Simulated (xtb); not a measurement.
**CH3ClMgO (SMILES C[O][Mg][Cl]): levels of theory compared**

Aim: a comparison of 3 runs (GFN1-xTB, GFN2-xTB, GFN0-xTB) of CH3ClMgO. 

The calculation is run with xtb 6.7.1.

5 further runs of the same task are left out: 4 that didn't finish, 1 set aside as unsound or not needed.

## Step 1: The system as given

CH3ClMgO: 7 atoms, total charge 0, spin state singlet. As SMILES, `C[O][Mg][Cl]`. Geometry: optimised at GFN2-xTB.

Bond lengths: C1–O2 1.385 Å, O2–Mg3 1.709 Å, Mg3–Cl4 2.108 Å, C1–H5 1.097 Å, C1–H6 1.097 Å, C1–H7 1.097 Å. Angles: C1–O2–Mg3 150.2°, O2–Mg3–Cl4 145.1°, O2–C1–H5 111.6°, O2–C1–H6 111.6°, O2–C1–H7 107.6°, H5–C1–H6 108.8°, H5–C1–H7 108.5°, H6–C1–H7 108.5°.

## Step 2: Energy and gradient at GFN1-xTB (run 1)

Input file input.xyz:

```xyz
7
start
C      0.577460     0.932340     0.106000
O      0.432930    -0.440280     0.224570
Mg    -0.503520    -1.855540     0.021900
Cl    -2.349960    -2.628300    -0.640200
H      0.493190     1.259260    -0.937540
H     -0.166570     1.470440     0.705990
H      1.577780     1.194190     0.473570
```

Started as:

```bash
xtb --gfn 1 --json --grad -- input.xyz | tee input.out
```

Log:

```text
* xtb version 6.7.1
[...]
          :  # basis functions                  28          :
[...]
          :  # electrons                        22          :
[...]
          :  Hamiltonian                  GFN1-xTB          :
[...]
          :  net charge                          0          :
          :  unpaired electrons                  0          :
[...]
   *** convergence criteria satisfied after 12 iterations ***
[...]
         ::                     SUMMARY                     ::
         :::::::::::::::::::::::::::::::::::::::::::::::::::::
         :: total energy             -13.415852357445 Eh    ::
         :: gradient norm              0.020395454594 Eh/a0 ::
         :: HOMO-LUMO gap              2.442763545683 eV    ::
         ::.................................................::
         :: SCC energy               -13.493156733218 Eh    ::
         :: -> electrostatic           0.088371781105 Eh    ::
         :: repulsion energy           0.079043719032 Eh    ::
         :: dispersion energy         -0.001739343259 Eh    ::
         :: halogen bond corr.         0.000000000000 Eh    ::
         :: add. restraining           0.000000000000 Eh    ::
         :: total charge               0.000000000000 e     ::
         :::::::::::::::::::::::::::::::::::::::::::::::::::::
[...]
        11        2.0000           -0.4311337             -11.7317 (HOMO)
        12                         -0.3413638              -9.2890 (LUMO)
[...]
          | TOTAL ENERGY              -13.415852357445 Eh   |
          | GRADIENT NORM               0.020395454594 Eh/α |
          | HOMO-LUMO GAP               2.442763545683 eV   |
           -------------------------------------------------
[...]
```

Standard error:

```text
normal termination of xtb
```

Wall time 0.017 s (1 thread of Arm Neoverse V2, shared host).

## Step 3: Energy and forces at GFN2-xTB (run 2)

Input file .CHRG:

```
0
```

Input file .UHF:

```
0
```

Input file start.xyz:

```xyz
7
start
C      0.57746000     0.93234000     0.10600000
O      0.43293000    -0.44028000     0.22457000
Mg    -0.50352000    -1.85554000     0.02190000
Cl    -2.34996000    -2.62830000    -0.64020000
H      0.49319000     1.25926000    -0.93754000
H     -0.16657000     1.47044000     0.70599000
H      1.57778000     1.19419000     0.47357000
```

Started as:

```bash
xtb start.xyz --gfn 2 --grad --json -P 1 | tee out.txt
```

Log:

```text
* xtb version 6.7.1
[...]
          :  # basis functions                  31          :
[...]
          :  # electrons                        22          :
[...]
          :  Hamiltonian                  GFN2-xTB          :
[...]
          :  net charge                          0          :
          :  unpaired electrons                  0          :
[...]
   *** convergence criteria satisfied after 18 iterations ***
[...]
         ::                     SUMMARY                     ::
         :::::::::::::::::::::::::::::::::::::::::::::::::::::
         :: total energy             -12.882682679126 Eh    ::
         :: gradient norm              0.000939262060 Eh/a0 ::
         :: HOMO-LUMO gap              1.891444946228 eV    ::
         ::.................................................::
         :: SCC energy               -12.954155934635 Eh    ::
         :: -> isotropic ES            0.104942130198 Eh    ::
         :: -> anisotropic ES          0.006293143053 Eh    ::
         :: -> anisotropic XC         -0.000059063162 Eh    ::
         :: -> dispersion             -0.002936454993 Eh    ::
         :: repulsion energy           0.071473255509 Eh    ::
         :: add. restraining           0.000000000000 Eh    ::
         :: total charge              -0.000000000000 e     ::
         :::::::::::::::::::::::::::::::::::::::::::::::::::::
[...]
        11        2.0000           -0.4006932             -10.9034 (HOMO)
        12                         -0.3311839              -9.0120 (LUMO)
[...]
          | TOTAL ENERGY              -12.882682679126 Eh   |
          | GRADIENT NORM               0.000939262060 Eh/α |
          | HOMO-LUMO GAP               1.891444946228 eV   |
           -------------------------------------------------
[...]
```

Standard error:

```text
normal termination of xtb
```

Wall time 0.021 s (1 thread of Arm Neoverse V2, shared host).

## Step 4: Energy and forces at GFN0-xTB (run 3)

.CHRG is that of step 3.

.UHF is that of step 3.

Input file start.xyz:

```xyz
7
start
C      0.577460     0.932340     0.106000
O      0.432930    -0.440280     0.224570
Mg    -0.503520    -1.855540     0.021900
Cl    -2.349960    -2.628300    -0.640200
H      0.493190     1.259260    -0.937540
H     -0.166570     1.470440     0.705990
H      1.577780     1.194190     0.473570
```

Started as:

```bash
xtb --grad --gfn 0 --parallel 1 -- start.xyz > out.txt 2> xtb.err
```

Log:

```text
* xtb version 6.7.1
[...]
          :  # basis functions                  34          :
[...]
          :  # electrons                        22          :
[...]
 Zeroth order Hamiltonian       ...        0 min,  0.000 sec ( 16.990%)
[...]
         ::                     SUMMARY                     ::
         :::::::::::::::::::::::::::::::::::::::::::::::::::::
         :: total energy             -12.108673132740 Eh    ::
         :: gradient norm              0.031649431860 Eh/a0 ::
         :: HOMO-LUMO gap              4.880163621614 eV    ::
         ::.................................................::
         :: H0 energy                -12.096779721945 Eh    ::
         :: repulsion energy           0.072731686543 Eh    ::
         :: electrostat energy        -0.071400793504 Eh    ::
         :: -> Gsolv                   0.000000000000 Eh    ::
         ::    -> Gsasa                0.000000000000 Eh    ::
         ::    -> Gshift               0.000000000000 Eh    ::
         :: dispersion energy         -0.001277505979 Eh    ::
         :: short-range corr.         -0.011946797855 Eh    ::
         :: add. restraining           0.000000000000 Eh    ::
         :: total charge               0.000000000000 e     ::
         :::::::::::::::::::::::::::::::::::::::::::::::::::::
[...]
        11        2.0000           -0.4144908             -11.2789 (HOMO)
        12                         -0.2351480              -6.3987 (LUMO)
[...]
          | TOTAL ENERGY              -12.108673132740 Eh   |
          | GRADIENT NORM               0.031649431860 Eh/α |
          | HOMO-LUMO GAP               4.880163621614 eV   |
           -------------------------------------------------
[...]
```

Standard error:

```text
normal termination of xtb
```

Run time: 0.017 s. Hardware: 1 thread of Arm Neoverse V2, shared host.

## Step 5: All runs side by side

```csv
run,level,energy (Eh),dipole moment (D),HOMO energy (eV),LUMO energy (eV),wall time
1,GFN1-xTB,-13.415852,1.66,-11.73,-9.29,0.017 s
2,GFN2-xTB,-12.882683,1.28,-10.90,-9.01,0.021 s
3,GFN0-xTB,-12.108673,4.60,-11.28,-6.40,0.017 s
```

## Step 6: Outcome

```
                             quantity         value
                  run 3: total energy  -12.10867 Eh
                 run 3: dipole moment        4.60 D
                   run 3: HOMO energy     -11.28 eV
                   run 3: LUMO energy      -6.40 eV
                 run 3: HOMO–LUMO gap       4.88 eV
             run 3: dispersion energy  -3.35 kJ/mol
      run 3: largest force on an atom    1.221 eV/Å
run 3: mean polarisability (D4 model)    59.7 bohr³
```

In words: The dipole moment (its size) runs from 1.28 D (GFN2-xTB) to 4.60 D (GFN0-xTB). The HOMO–LUMO gap runs from 1.89 eV (GFN2-xTB) to 4.88 eV (GFN0-xTB). Force-field and semi-empirical energies have zeros of their own, so their totals don't compare. All runs together took 0.055 s, the longest 0.021 s.
